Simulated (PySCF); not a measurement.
# HF/6-31G run of C3H5Ga (SMILES C#[C][GaH][CH3])

What is the vertical ionisation energy of C3H5Ga at HF/6-31G? 

Program for the calculation: PySCF 2.14.0.

## 1. The molecule

C3H5Ga: 9 atoms, total charge 0, spin state singlet. SMILES: `C#[C][GaH][CH3]`. The coordinates come from a PBE0-D4/def2-TZVP relaxation.

Bond lengths: C1–C2 1.210 Å, C2–Ga3 1.925 Å, Ga3–C4 1.958 Å, C1–H5 1.066 Å, Ga3–H6 1.564 Å, C4–H7 1.093 Å, C4–H8 1.090 Å, C4–H9 1.094 Å. Some angles: C1–C2–Ga3 179.3°, C2–Ga3–C4 117.4°, C2–C1–H5 179.8°, C2–Ga3–H6 117.1°, C4–Ga3–H6 125.5°, Ga3–C4–H7 109.9°, Ga3–C4–H8 112.6°, Ga3–C4–H9 109.4°, H7–C4–H8 109.1°, H7–C4–H9 106.9°.

## 2. The energy at HF/6-31G

Contents of geometry.xyz:

```xyz
9
C3H5Ga
C      1.498700     0.816800    -2.138700
C      0.950000     0.745200    -1.062800
Ga     0.068800     0.611200     0.643700
C     -1.036100    -0.972500     0.966400
H      1.983700     0.883100    -3.086100
H      0.292600     1.783100     1.655500
H     -0.451400    -1.877200     0.782100
H     -1.435200    -1.006300     1.980000
H     -1.871000    -0.983500     0.260000
```

Contents of job.py:

```python
from pyscf import gto

mol = gto.M(
    atom='geometry.xyz',
    verbose=3,
    max_memory=1860,
    basis='6-31g',
)

mf = mol.RHF()
mf.conv_tol = 1e-10
mf.kernel()
if not mf.converged:
    mf = mf.newton().run(mf.mo_coeff, mf.mo_occ)

etot = mf.e_tot
print('Final energy', etot)
```

On the command line:

```
$ OMP_NUM_THREADS=1 python job.py
```

Log:

```text
converged SCF energy = -2039.33701851206
Final energy -2039.3370185120596
```

Run time: 1.5 s. Hardware: 1 thread of Arm Neoverse V2, shared host; peak memory 0.14 GiB.

## 3. The doublet cation

Contents of calc.py:

```python
from pyscf import gto

mol = gto.M(
    atom='''
C      1.498700     0.816800    -2.138700
C      0.950000     0.745200    -1.062800
Ga     0.068800     0.611200     0.643700
C     -1.036100    -0.972500     0.966400
H      1.983700     0.883100    -3.086100
H      0.292600     1.783100     1.655500
H     -0.451400    -1.877200     0.782100
H     -1.435200    -1.006300     1.980000
H     -1.871000    -0.983500     0.260000
''',
    basis='6-31g',
    charge=1,
    max_memory=1860,
    verbose=3,
    spin=1,
)

mf = mol.UHF()
mf.conv_tol = 1e-10
mf.kernel()
if not mf.converged:
    mf = mf.newton().run(mf.mo_coeff, mf.mo_occ)

e_final = mf.e_tot
print('E = %.10f Eh' % e_final)
```

On the command line:

```
$ OMP_NUM_THREADS=1 python calc.py
```

Log:

```text
converged SCF energy = -2039.00529808318  <S^2> = 0.76248003  2S+1 = 2.0124413
E = -2039.0052980832 Eh
```

Wall time 2 s (1 thread of Arm Neoverse V2, shared host); peak memory 0.14 GiB.

## 4. Summary of results

At HF/6-31G:

```
                                          quantity           value
                      singlet C3H5Ga: total energy  -2039.33702 Eh
                     singlet C3H5Ga: dipole moment          0.56 D
                       singlet C3H5Ga: HOMO energy       -10.27 eV
                       singlet C3H5Ga: LUMO energy         1.33 eV
                     singlet C3H5Ga: HOMO–LUMO gap        11.60 eV
                      doublet cation: total energy  -2039.00530 Eh
doublet cation: HOMO energy (highest over α and β)       -15.63 eV
 doublet cation: LUMO energy (lowest over α and β)        -7.77 eV
                              doublet cation: ⟨S²⟩           0.762
vertical ionisation energy (to the doublet cation)        9.027 eV
```

What this shows: Removing an electron at fixed nuclei costs 9.03 eV (208 kcal/mol). The negative HOMO energy of the first species, 10.27 eV, lies 1.24 eV above that difference. Mulliken charges (singlet C3H5Ga) run from -0.83 on C4 to +0.89 on Ga3.
